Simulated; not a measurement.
# NbCr2: one candidate structure, part 4 of 4

Aim: relax NbCr2 from this start, 2H molybdenite type (P6_3/mmc, No. 194), and see where it ends.

DFT PBE, scalar-relativistic, plane waves, PAW.

## (5) Changed: pseudopotentials.kind paw, pseudopotentials.source jth

input.yaml reads:

```yaml
crystal:
  lattice:
    - [2.8198671404, 0.0, 0.0]
    - [-1.4099335702, 2.4420765789, 0.0]
    - [0.0, 0.0, 12.5404915733]
  atoms:
    - { symbol: Nb, position: [0.3333333333, 0.6666666667, 0.25] }
    - { symbol: Nb, position: [0.6666666667, 0.3333333333, 0.75] }
    - { symbol: Cr, position: [0.3333333333, 0.6666666667, 0.5633998435] }
    - { symbol: Cr, position: [0.6666666667, 0.3333333333, 0.0633998435] }
    - { symbol: Cr, position: [0.3333333333, 0.6666666667, 0.9366001565] }
    - { symbol: Cr, position: [0.6666666667, 0.3333333333, 0.4366001565] }
basis:
  ecutwfc: 420
kpoints:
  mp_grid: { grid: [18, 18, 4] }
hamiltonian:
  xc: pbe
  pseudopotentials: { kind: paw, source: jth }
scf:
  occupations: { method: gaussian, width: 0.1 }
output:
  forces: true
  eigenvalues: true
  stress: true
```

Run with:

```sh
$ dft run input.yaml --threads 1 --pin off --max-ram 2560MiB --backend cpu --events-out ev --progress --plain --runs-dir out
```

Standard output (excerpt; [...] marks lines left out):

```text
Warning: basis.ecutwfc = 420 eV is below the records' recommended 1230 eV, and the density's cutoff is lower with it unless basis.ecutrho_ratio is high enough to keep the records' density cutoff: compare with a run at a higher cutoff
Warning: <dir> the checks of this Nb dataset prove no rule for summing its radial tables, as where they were carried onto another mesh than they were made on, and Gregory's rule is taken, under which a leading mesh point left out moves its sums only by what lay on the interval it spanned. [...]
Warning: <dir> the checks of this Cr dataset prove no rule for summing its radial tables, as where they were carried onto another mesh than they were made on, and Gregory's rule is taken, under which a leading mesh point left out moves its sums only by what lay on the interval it spanned. [...]
Warning: RAYON_NUM_THREADS=1 ignored (pool sized by the plan → 1); use --threads N
[...]
SCF converged after 10 iterations
Free energy (F): -22601.156515 eV
[...]
E sigma→0 (E₀):  -22601.134960 eV
Entropy (-TS):   -0.043111 eV (-7.185 meV/atom)
Fermi energy:    18.035847 eV
[...]
--- Forces (eV/Å), atoms counted from 1 ---
  atom   1  Nb     0.00000000    -0.00000000     0.00000000
  atom   2  Nb    -0.00000000     0.00000000     0.00000000
  atom   3  Cr    -0.00000000    -0.00000000     0.36246418
  atom   4  Cr    -0.00000000     0.00000000     0.36246418
  atom   5  Cr     0.00000000    -0.00000000    -0.36246418
  atom   6  Cr     0.00000000     0.00000000    -0.36246418
[...]
--- Stress (GPa, compression-positive) ---
        2.813118      -0.000000       0.000000
        0.000000       2.813118       0.000000
        0.000000       0.000000       3.745354
  P = ⅓ Tr σ = 3.1239 GPa (31.239 kbar)
--- Band table (eV; the first three rows and the last of 111) ---
[...]
```

Wall time 40 s (1 thread of Intel Xeon Platinum 8259CL at 2.50GHz (Skylake/Cascade Lake), shared host); peak memory 0.6 GiB.

| run | ending | energy change | pressure (GPa) | gap (eV) | force (eV/Å) | cycles | time |
| --- | --- | --- | --- | --- | --- | --- | --- |
| step 4 | converged | - | 0.0 | 0.00 | 0.00 | - | 4.5 min |
| variant | converged | not comparable | 3.1 | 0.00 | 0.36 | 10 | 40 s |

After a change of potentials the difference of the totals has no physical meaning; the pressure goes from 0.0 to 3.1 GPa and the largest force goes from 0.00 to 0.36 eV/Å. The cutoff is far under what these potentials recommend, so these values carry a basis error that can be large.

## (6) Results

What follows sums up all 4 parts. Changes of volume or cell count from the first structure of part 1.

Formation energies count from the elements, computed with the same settings in runs not shown here.

```
                          quantity                                                                        value
                              cell  a = 2.820 Å, b = 2.820 Å, c = 12.540 Å, α = 90.00°, β = 90.00°, γ = 120.00°
                       space group                                                           P6_3/mmc (No. 194)
                            volume                                                                14.39 Å³/atom
                   gap on the mesh                                                                 none (metal)
formation energy from the elements                                                               +0.457 eV/atom
```

**Reading.** The space group stayed P6_3/mmc, and from the first guess the volume went from 13.46 to 14.39 Å³/atom. The formation energy of +0.46 eV/atom is positive, so the elements lie lower than this structure; another structure of the compound can lie lower. 
